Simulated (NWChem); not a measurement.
# C₂H₂BrF; SMILES F/C=C\Br

All runs: NWChem. The geometry was optimised at PBE0/def2-SVP. Ions are spin-unrestricted doublets at the neutral geometry; other ion states weren't tried.

For level PBE/def2-SVP:

vertical ionisation energy, ΔSCF (eV): 9.32
−ε(HOMO) (eV): 5.91

### Question
What are these values for level PBE0/def2-SVP?

### Answer
- vertical ionisation energy, ΔSCF (eV) = 9.59
- −ε(HOMO) (eV) = 7.19
